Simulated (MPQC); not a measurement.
# One shape, several levels: ZnCl (SMILES [Cl][Zn])

Wanted: a comparison of 5 runs (UHF/3-21G, UHF/def2-SVP, UHF/pcseg-1, UPBE0/def2-SVP, UPBE0/6-31G*) of ZnCl. 

The results are computed with MPQC 2.3.1.

3 further runs of the same task are left out: 3 that didn't finish.

### Step 1. The structure to begin with

ZnCl has 2 atoms, charge 0, and is taken as a doublet. SMILES: `[Cl][Zn]`. The shape comes from GFN2-xTB, which is rough for such elements, and wasn't checked as a minimum.

Bond lengths: Cl1–Zn2 2.210 Å.

### Step 2. Energy and gradient at UHF/3-21G (run 1)

mol.in

```
% ClZn
molecule<Molecule>: (
  symmetry = c1
  unit = angstrom
  { atoms geometry } = {
    Cl [ -0.941370 0.310960 -0.487770 ]
    Zn [ 0.941370 -0.310960 0.487770 ]
  }
)
basis<GaussianBasisSet>: (
  name = "3-21G"
  molecule = $:molecule
  basisdir = "."
  puream = yes
)
mpqc: (
  checkpoint = no
  savestate = no
  restart = no
  do_energy = yes
  do_gradient = yes
  optimize = no
  mole<UHF>: (
    molecule = $:molecule
    basis = $:basis
    total_charge = 0
    multiplicity = 2
    memory = 1000000000
    print_evals = yes
    maxiter = 120
    value_accuracy = 1e-08
    guess_wavefunction<UHF>: (
      molecule = $:molecule
      total_charge = 0
      multiplicity = 2
      memory = 1000000000
      value_accuracy = 1e-3
      basis<GaussianBasisSet>: (
        name = "STO-3G"
        molecule = $:molecule
      )
    )
  )
)
```

The basis set 3-21G is read from a file made from the Basis Set Exchange's data (not shown).

Command:

```
$ mpqc mol.in > mol.out
```

What it wrote:

```text
MPQC: Massively Parallel Quantum Chemistry
[...]
      USCF::init: total charge = 0
[...]
      iter     1 energy = -2207.1687476137 delta = 5.33647e-01
[...]
  <S^2>      = 0.752566
  total scf energy = -2226.3196565139
[...]
Value of the MolecularEnergy: -2226.3196565139
  Gradient of the MolecularEnergy:
      1    0.0035100935
      2   -0.0011594789
      3    0.0018187517
      4   -0.0035100935
      5    0.0011594789
      6   -0.0018187517
  Function Parameters:
    value_accuracy    = 6.288414e-09 (1.000000e-08) (computed)
    gradient_accuracy = 6.288414e-07 (1.000000e-06) (computed)
    hessian_accuracy  = 0.000000e+00 (1.000000e-04)
[...]
      symmetry = c1
[...]
      nbasis = 40
[...]
    nalpha = 24
    nbeta = 23
[...]
```

Wall time 0.7 s (1 thread of Arm Neoverse V2, shared host).

### Step 3. Energy and gradient at UHF/def2-SVP (run 2)

run.in

```
molecule<Molecule>: (
   symmetry = c1
   unit = angstrom
   { atoms geometry } = {
      Cl [ -0.941370     0.310960    -0.487770 ]
      Zn [ 0.941370    -0.310960     0.487770 ]
   }
)
basis<GaussianBasisSet>: (
   name = "def2-SVP"
   molecule = $:molecule
   basisdir = "."
   puream = yes
)
mpqc: (
   checkpoint = no
   savestate = no
   restart = no
   do_energy = yes
   do_gradient = yes
   optimize = no
   mole<UHF>: (
      molecule = $:molecule
      basis = $:basis
      total_charge = 0
      multiplicity = 2
      memory = 1000000000
      print_evals = yes
      maxiter = 120
      value_accuracy = 1e-08
      guess_wavefunction<UHF>: (
         molecule = $:molecule
         total_charge = 0
         multiplicity = 2
         memory = 1000000000
         value_accuracy = 1e-3
         basis<GaussianBasisSet>: (
            name = "3-21G"
            molecule = $:molecule
         )
      )
   )
)
```

The basis set def2-SVP is read from a file made from the Basis Set Exchange's data (not shown).

Command:

```
$ mpqc run.in > run.out
```

What it wrote:

```text
MPQC: Massively Parallel Quantum Chemistry
[...]
      USCF::init: total charge = 0
[...]
      iter     1 energy = -2218.3013405136 delta = 3.72752e-01
[...]
  <S^2>      = 0.754511
  total scf energy = -2236.9479269984
[...]
Value of the MolecularEnergy: -2236.9479269984
  Gradient of the MolecularEnergy:
      1   -0.0039107363
      2    0.0012918231
      3   -0.0020263461
      4    0.0039107363
      5   -0.0012918231
      6    0.0020263461
  Function Parameters:
    value_accuracy    = 6.720260e-09 (1.000000e-08) (computed)
    gradient_accuracy = 6.720260e-07 (1.000000e-06) (computed)
    hessian_accuracy  = 0.000000e+00 (1.000000e-04)
[...]
      symmetry = c1
[...]
      nbasis = 49
[...]
    nalpha = 24
    nbeta = 23
[...]
```

Wall time 1.5 s (1 thread of Arm Neoverse V2, shared host).

Run 3 isn't shown in full; the table further down has it.

### Step 4. Energy and forces at UPBE0/def2-SVP (run 4)

mol.in

```
% emacs should use -*- KeyVal -*- mode
molecule<Molecule>: (
   symmetry = c1
   unit = bohr
   { atoms geometry } = {
      Cl [ -1.77893148     0.58762924    -0.92175171 ]
      Zn [ 1.77893148    -0.58762924     0.92175171 ]
   }
)
basis<GaussianBasisSet>: (
   name = "def2-SVP"
   molecule = $:molecule
   basisdir = "."
   puream = yes
)
mpqc: (
   checkpoint = no
   savestate = no
   restart = no
   do_energy = yes
   do_gradient = yes
   optimize = no
   mole<UKS>: (
      molecule = $:molecule
      basis = $:basis
      total_charge = 0
      multiplicity = 2
      memory = 1000000000
      print_evals = yes
      maxiter = 120
      value_accuracy = 1e-08
      functional<SumDenFunctional>: (
         a0 = 0.25
         coefs = [ 0.75 1 ]
         funcs: [ <PBEXFunctional>: () <PBECFunctional>: () ]
      )
      integrator<RadialAngularIntegrator>: ( grid = xfine )
      guess_wavefunction<ExtendedHuckelWfn>: (
         molecule = $:molecule
         total_charge = 0
         multiplicity = 2
         basis<GaussianBasisSet>: (
            name = "STO-3G"
            molecule = $:molecule
         )
      )
   )
)
```

The basis set def2-SVP is read from a file made from the Basis Set Exchange's data (not shown).

Command:

```
$ mpqc -o mol.out mol.in
```

What it wrote:

```text
MPQC: Massively Parallel Quantum Chemistry
[...]
  USCF::init: total charge = 0
[...]
  WARNING: BeckeIntegrationWeight usually uses the atomic maximum
           probability radius, however this is not available for
[...]
  Integrated electron density error = 0.001235001075
  iter     1 energy = -2074.2615253454 delta = 2.66958e-01
[...]
  Integrated electron density error = -0.000001139413
  iter    28 energy = -2238.8046259195 delta = 2.94456e-08
  Integrated electron density error = -0.000001139413
  iter    29 energy = -2238.8046259195 delta = 1.94904e-08
  Integrated electron density error = -0.000001139413
  iter    30 energy = -2238.8046259195 delta = 1.47677e-08
[...]
  <S^2>      = 0.752428
  total scf energy = -2238.8046259195
[...]
  Integrated electron density error = -0.000001141954
  Total Gradient:
[...]
Value of the MolecularEnergy: -2238.8046259195
  Gradient of the MolecularEnergy:
      1   -0.0084312761
      2    0.0027646181
      3   -0.0044096424
      4    0.0084312761
      5   -0.0027646181
      6    0.0044096424
  Unrestricted Kohn-Sham (UKS) Parameters:
    Function Parameters:
      value_accuracy    = 9.225455e-09 (1.000000e-08) (computed)
      gradient_accuracy = 9.225455e-07 (1.000000e-06) (computed)
      hessian_accuracy  = 0.000000e+00 (1.000000e-04)
[...]
        symmetry = c1
[...]
        nbasis = 49
[...]
      nalpha = 24
      nbeta = 23
[...]
```

Wall time 22 s (1 thread of Arm Neoverse V2, shared host); peak memory 0.1 GiB.

### Step 5. Energy and forces at UPBE0/6-31G(d) (spherical functions) (run 5)

run.in

```
molecule<Molecule>: (
    symmetry = c1
    unit = angstrom
    { atoms geometry } = {
        Cl [ -0.941370       0.310960      -0.487770 ]
        Zn [ 0.941370      -0.310960       0.487770 ]
    }
)
basis<GaussianBasisSet>: (
    name = "6-31G*"
    molecule = $:molecule
    basisdir = "."
    puream = yes
)
mpqc: (
    checkpoint = no
    savestate = no
    restart = no
    do_energy = yes
    do_gradient = yes
    optimize = no
    mole<UKS>: (
        molecule = $:molecule
        basis = $:basis
        total_charge = 0
        multiplicity = 2
        memory = 1000000000
        print_evals = yes
        maxiter = 120
        value_accuracy = 1e-08
        functional<SumDenFunctional>: (
            a0 = 0.25
            coefs = [ 0.75 1 ]
            funcs: [ <PBEXFunctional>: () <PBECFunctional>: () ]
        )
        integrator<RadialAngularIntegrator>: ( grid = xfine )
        guess_wavefunction<UHF>: (
            molecule = $:molecule
            total_charge = 0
            multiplicity = 2
            memory = 1000000000
            value_accuracy = 1e-3
            basis<GaussianBasisSet>: (
                name = "STO-3G"
                molecule = $:molecule
            )
        )
    )
)
```

The basis set 6-31G* is read from a file made from the Basis Set Exchange's data (not shown).

Command:

```
$ mpqc -o run.out run.in
```

What it wrote:

```text
MPQC: Massively Parallel Quantum Chemistry
[...]
      USCF::init: total charge = 0
[...]
      iter     1 energy = -2207.1687476137 delta = 5.33647e-01
[...]
  WARNING: BeckeIntegrationWeight usually uses the atomic maximum
           probability radius, however this is not available for
[...]
  Integrated electron density error = 0.000764385964
  iter     1 energy = -2227.4536048258 delta = 2.90082e-01
[...]
  Integrated electron density error = -0.000001350468
  iter    55 energy = -2238.8497825066 delta = 2.43011e-08
  Integrated electron density error = -0.000001350469
  iter    56 energy = -2238.8497825066 delta = 1.87052e-08
  Integrated electron density error = -0.000001350468
  iter    57 energy = -2238.8497825066 delta = 1.35789e-08
[...]
  <S^2>      = 0.752027
  total scf energy = -2238.8497825066
[...]
  Integrated electron density error = -0.000001353944
  Total Gradient:
[...]
Value of the MolecularEnergy: -2238.8497825066
  Gradient of the MolecularEnergy:
      1   -0.0117294273
      2    0.0038564607
      3   -0.0061049540
      4    0.0117294273
      5   -0.0038564607
      6    0.0061049540
  Unrestricted Kohn-Sham (UKS) Parameters:
    Function Parameters:
      value_accuracy    = 9.995093e-09 (1.000000e-08) (computed)
      gradient_accuracy = 9.995093e-07 (1.000000e-06) (computed)
      hessian_accuracy  = 0.000000e+00 (1.000000e-04)
[...]
        symmetry = c1
[...]
        nbasis = 52
[...]
      nalpha = 24
      nbeta = 23
[...]
```

Wall time 37 s (1 thread of Arm Neoverse V2, shared host); peak memory 0.2 GiB.

### Step 6. All runs side by side

| run | level | starting guess | integration grid | energy (Eh) | ⟨S²⟩ | largest force (eV/Å) | wall time |
| --- | --- | --- | --- | --- | --- | --- | --- |
| 1 | UHF/3-21G | STO-3G | – | -2226.319657 | 0.753 | 0.212 | 0.7 s |
| 2 | UHF/def2-SVP | 3-21G | – | -2236.947927 | 0.755 | 0.236 | 1.5 s |
| 3 | UHF/pcseg-1 | 3-21G | – | -2237.074712 | 0.754 | 0.128 | 2.3 s |
| 4 | UPBE0/def2-SVP | huckel STO-3G | xfine | -2238.804626 | 0.752 | 0.510 | 22 s |
| 5 | UPBE0/6-31G* (spherical functions) | STO-3G | xfine | -2238.849783 | 0.752 | 0.708 | 37 s |

### Step 7. Summary of results

| quantity | value |
| --- | --- |
| run 5: total energy | -2238.84978 Eh |
| run 5: ⟨S²⟩ | 0.752 |
| run 5: largest force on an atom | 0.708 eV/Å |

All runs together took 64 s, the longest 37 s.
